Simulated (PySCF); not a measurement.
**C₅H₁₂NPSi₂: NMR shifts, electronic excitations and core binding energies in gas and solvents**

Aim: compute the NMR shifts, electronic excitations and core binding energies of C₅H₁₂NPSi₂ (`C#CCP(C=C)N([SiH3])[SiH3]`), and see what a dielectric continuum does where one was used.

Computed with PySCF 2.14.0, with density-fitted response routines of our own, on a single molecule, in the gas phase or a continuum. Atoms count from 0, in the outputs and in this text.

### 1 The starting structure

21 atoms, charge 0, multiplicity 1; geometry from: GFN2-xTB. The atoms were then displaced at random by about 0.01 Å, so the start is not that level's minimum.

Bonds of the start (Å): C0–C1 1.23, C1–C2 1.45, C2–P3 1.86, P3–C4 1.80, C4–C5 1.33, P3–N6 1.75, N6–Si7 1.74, N6–Si8 1.76, C0–H9 1.02, C2–H10 1.10, C2–H11 1.09, C4–H12 1.11, C5–H13 1.07, C5–H14 1.09, Si7–H15 1.48, Si7–H16 1.47, Si7–H17 1.45, Si8–H18 1.47, Si8–H19 1.47, Si8–H20 1.44.

### 2 Optimising the geometry at PBE0-D3(BJ)/def2-SVP

Job settings and geometry (Å):

```
{"job": {"xc": "PBE0", "basis": "def2-SVP", "d3": "d3bj", "grid": 1, "shake": 0.01, "kind": "geom"}, "charge": 0, "multiplicity": 1}
C      3.562210    -1.281690     0.876200
C      2.367800    -0.999650     0.914740
C      0.947660    -0.691630     0.951480
P      0.297540    -0.360210    -0.759740
C      0.748540     1.374060    -0.967560
C      1.895230     1.920590    -0.570270
N     -1.380660    -0.184640    -0.311740
Si    -2.362440    -1.420980    -1.054840
Si    -2.053600     1.152110     0.618690
H      4.563950    -1.477610     0.844210
H      0.769030     0.178090     1.604500
H      0.418570    -1.546940     1.359810
H      0.016510     1.965850    -1.556960
H      2.139400     2.943400    -0.781570
H      2.623370     1.340440    -0.008460
H     -3.641600    -1.436900    -0.308460
H     -2.592180    -1.091670    -2.464130
H     -1.662760    -2.684890    -0.912850
H     -2.746060     2.061910    -0.302640
H     -3.002060     0.573990     1.577080
H     -0.979610     1.843350     1.275530
```

Started as:

```console
> OMP_NUM_THREADS=1 python probes_run.py task.json out
```

One launch serves the whole session: the jobs run in the order shown.

What it wrote:

```text
step   0  E = -1171.63418265  max force = 0.078970
step   1  E = -1171.64276392  max force = 0.013029
step   2  E = -1171.64354653  max force = 0.005957
step   3  E = -1171.64413384  max force = 0.013914
step   4  E = -1171.64449450  max force = 0.002851
step   5  E = -1171.64468780  max force = 0.005603
step   6  E = -1171.64481723  max force = 0.003081
step   7  E = -1171.64493584  max force = 0.001479
step   8  E = -1171.64508171  max force = 0.003041
step   9  E = -1171.64523279  max force = 0.003430
step  10  E = -1171.64532503  max force = 0.001594
step  11  E = -1171.64539929  max force = 0.001097
step  12  E = -1171.64543726  max force = 0.001861
step  13  E = -1171.64546638  max force = 0.001300
step  14  E = -1171.64547608  max force = 0.000345
optimisation converged
```

Wall time 6.9 min (1 thread of Intel Xeon Platinum 8259CL at 2.50GHz, shared host); peak memory 0.9 GiB.

Step by step:

| step | energy from step 0 (eV) | largest force component (eV/Å) |
| --- | --- | --- |
| 0 | 0.0000 | 4.0608 |
| 1 | -0.2335 | 0.6700 |
| 2 | -0.2548 | 0.3063 |
| 3 | -0.2708 | 0.7155 |
| 4 | -0.2806 | 0.1466 |
| 5 | -0.2859 | 0.2881 |
| 6 | -0.2894 | 0.1584 |
| 7 | -0.2926 | 0.0761 |
| 8 | -0.2966 | 0.1564 |
| 9 | -0.3007 | 0.1764 |
| 10 | -0.3032 | 0.0820 |
| 11 | -0.3052 | 0.0564 |
| 12 | -0.3063 | 0.0957 |
| 13 | -0.3070 | 0.0668 |
| 14 | -0.3073 | 0.0177 |

Close pairs (by a distance rule), those that changed most:

| bond | before (Å) | after (Å) | change (Å) |
| --- | --- | --- | --- |
| Si8–H20 | 1.436 | 1.493 | +0.057 |
| C0–H9 | 1.021 | 1.074 | +0.053 |
| Si7–H17 | 1.452 | 1.495 | +0.043 |
| Si7–H16 | 1.465 | 1.494 | +0.028 |
| Si8–H18 | 1.468 | 1.495 | +0.026 |
| Si8–H19 | 1.467 | 1.492 | +0.025 |
| C5–H13 | 1.073 | 1.094 | +0.022 |
| C2–H11 | 1.085 | 1.103 | +0.018 |

The next job starts from the end point, and lists it.

| at the end point | value |
| --- | --- |
| point group (found at 0.08 Å tolerance) | C1 |
| rotational constants (GHz, main isotopes) | 1.453, 0.645, 0.544 |
| dipole moment (D) | 1.16 |

### 3 Shielding tensors: PBE0/pcSseg-1

Job settings and geometry (Å):

```
{"job": {"kind": "nmr", "xc": "PBE0", "basis": "pcSseg-1"}, "charge": 0, "multiplicity": 1}
C      3.723533    -1.061363     0.672276
C      2.532865    -0.885349     0.810442
C      1.105243    -0.665059     0.929090
P      0.286433    -0.409015    -0.735650
C      0.677116     1.334708    -1.072553
C      1.638814     2.079197    -0.517254
N     -1.391090    -0.282239    -0.270046
Si    -2.394188    -1.562592    -0.943025
Si    -2.016041     1.074468     0.661098
H      4.778669    -1.230521     0.561706
H      0.887533     0.183071     1.600044
H      0.613911    -1.556001     1.355100
H      0.079343     1.756287    -1.891596
H      1.825965     3.101137    -0.861132
H      2.287906     1.703288     0.279282
H     -3.787897    -1.352323    -0.450833
H     -2.389243    -1.533614    -2.436582
H     -1.907025    -2.903973    -0.498549
H     -2.203893     2.299894    -0.173512
H     -3.336900     0.675307     1.229746
H     -1.082293     1.411188     1.776098
```

With the program's defaults for keys left out, this is: GIAO PBE0/pcSseg-1 NMR shielding, non-relativistic, gas phase.

What it wrote:

```text
coarse grid: 18808 points
cycle   1  E = -1171.9124603222  dE =  7.312e-01  |g| = 5.185e-01  |ddm| = 4.408e+00
cycle   2  E = -1171.8881253497  dE =  2.433e-02  |g| = 6.157e-01  |ddm| = 1.103e+00
cycle   3  E = -1171.9710391237  dE = -8.291e-02  |g| = 1.331e-01  |ddm| = 6.069e-01
cycle   4  E = -1171.9746997042  dE = -3.661e-03  |g| = 4.055e-02  |ddm| = 1.646e-01
cycle   5  E = -1171.9750563836  dE = -3.567e-04  |g| = 1.850e-02  |ddm| = 5.551e-02
cycle   6  E = -1171.9751324202  dE = -7.604e-05  |g| = 6.359e-03  |ddm| = 1.771e-02
cycle   7  E = -1171.9751421588  dE = -9.739e-06  |g| = 1.716e-03  |ddm| = 6.991e-03
final grid: 167280 points
cycle   8  E = -1172.0286027232  dE = -3.903e-05  |g| = 8.401e-03  |ddm| = 5.477e-02
cycle   9  E = -1172.0285938428  dE =  8.880e-06  |g| = 1.035e-02  |ddm| = 1.718e-02
cycle  10  E = -1172.0286204494  dE = -2.661e-05  |g| = 1.466e-03  |ddm| = 9.923e-03
cycle  11  E = -1172.0286209342  dE = -4.848e-07  |g| = 4.833e-04  |ddm| = 1.458e-03
cycle  12  E = -1172.0286209851  dE = -5.089e-08  |g| = 1.782e-04  |ddm| = 5.122e-04
cycle  13  E = -1172.0286209922  dE = -7.094e-09  |g| = 6.481e-05  |ddm| = 1.844e-04
cycle  14  E = -1172.0286209932  dE = -1.013e-09  |g| = 1.231e-05  |ddm| = 7.546e-05
cycle  15  E = -1172.0286209932  dE = -3.615e-11  |g| = 3.048e-06  |ddm| = 1.719e-05
converged SCF energy = -1172.0286209932

GIAO shielding tensors (ppm)
atom      isotropic    diamagn.    paramagn.     s11        s22        s33       span
  0 C      105.686     258.620    -152.935     33.136     36.658    247.263    214.127
  1 C      103.334     259.952    -156.617      5.510      8.009    296.484    290.973
  2 C      164.434     256.236     -91.802    140.886    170.971    181.445     40.559
  3 P      281.884     967.824    -685.940    236.968    256.706    351.978    115.010
  4 C       36.800     265.397    -228.597    -79.479     38.635    151.245    230.724
  5 C       50.228     255.460    -205.231    -66.064     47.449    169.300    235.365
  6 N      259.886     333.200     -73.314    221.063    273.310    285.284     64.221
  7 Si     393.394     879.072    -485.678    350.962    361.853    467.367    116.405
  8 Si     407.309     880.209    -472.901    369.597    388.456    463.874     94.277
  9 H       29.239      33.062      -3.823     24.047     24.235     39.434     15.387
 10 H       28.073      32.224      -4.151     22.927     28.778     32.513      9.586
 11 H       28.929      30.450      -1.521     23.472     29.360     33.955     10.483
 12 H       24.576      32.692      -8.115     21.827     24.619     27.283      5.456
 13 H       25.105      28.672      -3.567     22.416     24.186     28.712      6.296
 14 H       24.857      32.224      -7.367     21.790     23.471     29.310      7.519
 15 H       26.517      28.392      -1.875     22.809     25.189     31.555      8.746
 16 H       26.577      28.176      -1.598     22.811     24.828     32.094      9.283
 17 H       26.602      28.497      -1.895     22.487     25.337     31.982      9.495
 18 H       26.747      29.581      -2.834     22.953     24.946     32.342      9.388
 19 H       26.721      29.502      -2.781     23.089     25.190     31.884      8.796
 20 H       26.631      30.452      -3.821     22.321     26.703     30.870      8.549
```

Wall time 73 s (1 thread of Intel Xeon Platinum 8259CL at 2.50GHz, shared host); peak memory 1.1 GiB.

The references, computed at this level on geometries of the same kind, shield at (ppm): 1H TMS 31.27, 13C TMS 184.4, 29Si TMS 352.0, 15N NH3 265.7, 31P H3PO4 310.1. Their shielding less the atom's gives the shift. The references are single molecules in the gas phase, so shifts against H2O, NH3, PH3, H3PO4 or CFCl3 are not on the usual liquid scales and can be off by tens of ppm. Atoms listed in one row are averaged.

| atoms | environment | σ (ppm) | δ (ppm) | δ scaled to CDCl3 |
| --- | --- | --- | --- | --- |
| C4 | alkene CH | 36.8 | 147.6 | 142.8 |
| C5 | terminal =CH2 carbon | 50.2 | 134.2 | 129.8 |
| C1 | alkyne carbon | 103.3 | 81.1 | 78.2 |
| C0 | terminal alkyne carbon | 105.7 | 78.7 | 75.9 |
| C2 | propargylic sp3 CH2 bonded to P | 164.4 | 20.0 | 18.9 |
| H12 | hydrogen on an alkene CH | 24.58 | 6.69 | 6.56 |
| H14 | hydrogen on a terminal =CH2 carbon | 24.86 | 6.41 | 6.29 |
| H13 | hydrogen on a terminal =CH2 carbon | 25.10 | 6.16 | 6.06 |
| H15, H16, H17, H18, H19, H20 | hydrogen on a silicon bonded to N | 26.63 | 4.63 | – |
| H10, H11 | hydrogen on a propargylic sp3 CH2 bonded to P | 28.50 | 2.77 | 2.84 |
| H9 | hydrogen on a terminal alkyne carbon | 29.24 | 2.03 | 2.14 |
| P3 | phosphorus bonded to 2 C, N | 281.9 | 28.2 | – |
| N6 | nitrogen bonded to P, 2 Si | 259.9 | 5.8 | – |
| Si7, Si8 | silicon bonded to N, 3 H | 400.4 | -48.4 | – |

The scaled column applies a straight-line fit of computed shieldings to shifts measured in CDCl3 (root-mean-square error 0.21 ppm for H, 2.0 ppm for C).

Charges from the same density, by scheme (e):

| atoms | Mulliken | IAO | Hirshfeld | ESP fit |
| --- | --- | --- | --- | --- |
| C0 | -0.38 | -0.25 | -0.12 | -0.45 |
| C1 | 0.17 | -0.03 | -0.05 | -0.01 |
| C2 | -0.41 | -0.46 | -0.10 | 0.09 |
| P3 | 0.71 | 0.68 | 0.22 | -0.21 |
| C4 | -0.49 | -0.36 | -0.10 | 0.08 |
| C5 | -0.14 | -0.28 | -0.08 | -0.41 |
| N6 | -1.09 | -0.96 | -0.30 | -0.17 |
| Si7, Si8 | 0.64 | 0.71 | 0.33 | 0.31 |

Mayer bond orders: C0–C1 2.54, C1–C2 1.10, C2–P3 0.95, P3–C4 0.96, C4–C5 1.93, P3–N6 0.84, N6–Si7 0.87, N6–Si8 0.85.

### 4 TDDFT and polarisability: CAM-B3LYP/def2-SVPD

Settings changed since step 3:

```diff
@@ -1,2 +1,2 @@
-{"job": {"kind": "nmr", "xc": "PBE0", "basis": "pcSseg-1"}, "charge": 0, "multiplicity": 1}
+{"job": {"kind": "uv", "xc": "CAM-B3LYP", "basis": "def2-SVPD", "ip": true}, "charge": 0, "multiplicity": 1}
 C      3.723533    -1.061363     0.672276
```

Level: TDDFT CAM-B3LYP/def2-SVPD, vertical, gas phase, core orbitals frozen in the response.

What it wrote:

```text
coarse grid: 18808 points
cycle   1  E = -1171.9719965645  dE =  7.920e-01  |g| = 4.723e-01  |ddm| = 9.586e+00
cycle   2  E = -1171.9835581602  dE = -1.156e-02  |g| = 4.582e-01  |ddm| = 2.005e+00
cycle   3  E = -1172.0283192766  dE = -4.476e-02  |g| = 1.081e-01  |ddm| = 7.271e-01
cycle   4  E = -1172.0307855871  dE = -2.466e-03  |g| = 3.853e-02  |ddm| = 2.657e-01
cycle   5  E = -1172.0311733498  dE = -3.878e-04  |g| = 1.154e-02  |ddm| = 1.197e-01
cycle   6  E = -1172.0312031274  dE = -2.978e-05  |g| = 4.284e-03  |ddm| = 2.291e-02
cycle   7  E = -1172.0312077712  dE = -4.644e-06  |g| = 9.471e-04  |ddm| = 1.007e-02
final grid: 167280 points
cycle   8  E = -1172.1924352792  dE = -3.223e-05  |g| = 2.843e-03  |ddm| = 1.174e-01
cycle   9  E = -1172.1924359871  dE = -7.079e-07  |g| = 2.523e-03  |ddm| = 1.371e-02
cycle  10  E = -1172.1924375781  dE = -1.591e-06  |g| = 4.177e-04  |ddm| = 4.652e-03
cycle  11  E = -1172.1924376076  dE = -2.956e-08  |g| = 2.608e-04  |ddm| = 1.037e-03
cycle  12  E = -1172.1924376249  dE = -1.724e-08  |g| = 5.671e-05  |ddm| = 6.292e-04
cycle  13  E = -1172.1924376258  dE = -9.452e-10  |g| = 1.571e-05  |ddm| = 1.739e-04
converged SCF energy = -1172.1924376258

Static polarisability (au): isotropic 144.888, principal 116.662 137.898 180.102

Singlet excitations
state   eV       nm        f      main configurations
  1   5.2283    237.1   0.12662   H->L 0.94
  2   5.9497    208.4   0.00539   H-1->L 0.83
  3   6.2023    199.9   0.09514   H->L+2 0.74
  4   6.3319    195.8   0.00745   H-2->L+7 0.12, H-2->L 0.12
  5   6.4028    193.6   0.00370   H->L+1 0.50, H->L+4 0.08
  6   6.5292    189.9   0.01613   H-2->L 0.15, H->L+6 0.09
  7   6.5745    188.6   0.01236   H->L+3 0.52, H->L+1 0.23
  8   6.6739    185.8   0.01003   H->L+3 0.20, H-3->L 0.14, H->L+1 0.10
  9   6.8514    181.0   0.02702   H-2->L 0.16, H-1->L+2 0.10, H-1->L+3 0.09
 10   6.9264    179.0   0.00056   H->L+8 0.19, H->L+5 0.15, H->L+4 0.14

Triplet excitations (Tamm-Dancoff, eV): 3.8506 4.9788 5.2061 5.3064
Vertical ionisation energy (delta-SCF) = 8.4752 eV
```

Wall time 9 min (1 thread of Intel Xeon Platinum 8259CL at 2.50GHz, shared host); peak memory 1.6 GiB.

The orbitals next to the gap, with their largest atomic shares:

| orbital | eV | atoms |
| --- | --- | --- |
| HOMO−3 | -9.45 | C0 25 %, C1 25 %, N6 17 % |
| HOMO−2 | -9.23 | C0 36 %, C1 34 %, C2 7 % |
| HOMO−1 | -8.88 | N6 26 %, P3 15 %, C0 11 % |
| HOMO | -7.95 | P3 40 %, N6 13 %, C2 10 % |
| LUMO | 0.17 | C5 25 %, C4 20 %, P3 12 % |
| LUMO+1 | 1.01 | Si8 24 %, Si7 22 %, H11 6 % |
| LUMO+2 | 1.17 | P3 14 %, Si7 9 %, C0 9 % |

With each of the 10 states as a Gaussian band of 0.4 eV half-width at 1/e, the curve within the window shown has maxima at 237 nm (ε 5,100), 197 nm (ε 5,300) L/(mol cm). Beyond the last state computed it falls off for lack of states. The curve at chosen wavelengths:

| nm | ε (L/mol/cm) |
| --- | --- |
| 172 | 604 |
| 176 | 1292 |
| 180 | 2161 |
| 184 | 3072 |
| 187 | 3749 |
| 191 | 4590 |
| 195 | 5178 |
| 199 | 5245 |
| 203 | 4698 |
| 207 | 3758 |
| 210 | 3040 |
| 214 | 2381 |
| 218 | 2268 |
| 222 | 2709 |
| 226 | 3508 |
| 230 | 4362 |
| 233 | 4854 |
| 237 | 5143 |
| 241 | 4960 |
| 245 | 4382 |
| 249 | 3573 |
| 253 | 2710 |
| 256 | 2109 |
| 260 | 1432 |
| 264 | 920 |
| 268 | 563 |

Further results of this job:

| property | computed |
| --- | --- |
| dipole moment (D) | 1.16 |
| polarisability (Å³) | 21.47 |
| HOMO–LUMO gap (eV) | 8.13 |
| −ε(HOMO) (eV) | 7.95 |

### 5 NMR shieldings: WP04/pcSseg-1

Settings changed since step 4:

```diff
@@ -1,2 +1,2 @@
-{"job": {"kind": "uv", "xc": "CAM-B3LYP", "basis": "def2-SVPD", "ip": true}, "charge": 0, "multiplicity": 1}
+{"job": {"kind": "nmr", "xc": "WP04", "basis": "pcSseg-1", "pop": false}, "charge": 0, "multiplicity": 1}
 C      3.723533    -1.061363     0.672276
```

Method: GIAO WP04/pcSseg-1 NMR shielding, non-relativistic, gas phase.

What it wrote:

```text
coarse grid: 18808 points
cycle   1  E = -1188.7858130402  dE =  6.208e-01  |g| = 8.731e-01  |ddm| = 4.502e+00
cycle   2  E = -1188.5654575662  dE =  2.204e-01  |g| = 1.274e+00  |ddm| = 1.921e+00
cycle   3  E = -1188.9425651617  dE = -3.771e-01  |g| = 2.790e-01  |ddm| = 1.344e+00
cycle   4  E = -1188.9596180291  dE = -1.705e-02  |g| = 6.948e-02  |ddm| = 3.218e-01
cycle   5  E = -1188.9607099257  dE = -1.092e-03  |g| = 3.044e-02  |ddm| = 1.093e-01
cycle   6  E = -1188.9609241027  dE = -2.142e-04  |g| = 1.359e-02  |ddm| = 3.974e-02
cycle   7  E = -1188.9609684210  dE = -4.432e-05  |g| = 3.763e-03  |ddm| = 1.278e-02
cycle   8  E = -1188.9609719086  dE = -3.488e-06  |g| = 1.152e-03  |ddm| = 4.152e-03
final grid: 167280 points
cycle   9  E = -1189.0335491803  dE = -5.699e-05  |g| = 7.581e-03  |ddm| = 6.803e-02
cycle  10  E = -1189.0335346247  dE =  1.456e-05  |g| = 1.082e-02  |ddm| = 1.626e-02
cycle  11  E = -1189.0335610561  dE = -2.643e-05  |g| = 3.457e-03  |ddm| = 9.596e-03
cycle  12  E = -1189.0335639709  dE = -2.915e-06  |g| = 6.498e-04  |ddm| = 2.775e-03
cycle  13  E = -1189.0335640666  dE = -9.565e-08  |g| = 1.936e-04  |ddm| = 7.109e-04
cycle  14  E = -1189.0335640725  dE = -5.890e-09  |g| = 1.067e-04  |ddm| = 2.400e-04
cycle  15  E = -1189.0335640754  dE = -2.936e-09  |g| = 2.170e-05  |ddm| = 1.340e-04
cycle  16  E = -1189.0335640755  dE = -1.216e-10  |g| = 5.881e-06  |ddm| = 2.745e-05
converged SCF energy = -1189.0335640755

GIAO shielding tensors (ppm)
atom      isotropic    diamagn.    paramagn.     s11        s22        s33       span
  0 C      100.609     258.301    -157.692     25.931     29.079    246.816    220.885
  1 C       97.987     257.922    -159.934     -1.769      0.495    295.237    297.006
  2 C      150.214     260.330    -110.116    127.352    156.073    167.217     39.865
  3 P      236.508     972.301    -735.793    189.744    211.768    308.011    118.267
  4 C       25.887     266.853    -240.966    -90.239     28.578    139.321    229.559
  5 C       40.622     256.598    -215.976    -76.275     42.255    155.885    232.160
  6 N      240.043     338.027     -97.984    203.659    252.798    263.672     60.014
  7 Si     386.047     881.042    -494.994    351.420    361.613    445.110     93.690
  8 Si     395.300     882.678    -487.378    364.421    379.245    442.235     77.813
  9 H       29.698      34.090      -4.392     24.736     24.896     39.461     14.725
 10 H       28.500      34.259      -5.759     23.725     29.270     32.505      8.781
 11 H       29.314      31.560      -2.246     24.257     29.915     33.770      9.513
 12 H       25.288      33.595      -8.306     22.543     25.207     28.114      5.571
 13 H       25.780      28.923      -3.143     23.232     24.890     29.218      5.986
 14 H       25.512      33.393      -7.881     22.508     24.157     29.872      7.364
 15 H       27.609      28.928      -1.318     24.002     26.301     32.524      8.522
 16 H       27.606      29.107      -1.501     24.016     25.914     32.888      8.873
 17 H       27.639      29.637      -1.998     23.721     26.446     32.750      9.029
 18 H       27.723      30.758      -3.035     24.132     26.023     33.013      8.881
 19 H       27.766      30.264      -2.498     24.214     26.240     32.845      8.631
 20 H       27.674      32.264      -4.590     23.576     27.802     31.645      8.069
```

Wall time 70 s (1 thread of Intel Xeon Platinum 8259CL at 2.50GHz, shared host); peak memory 1.2 GiB.

In short: δ C4 146.6, C5 131.8, C1 74.5, C0 71.8, H12 6.28, H14 6.05 ppm.

(Part 1 of 3 ends here.)
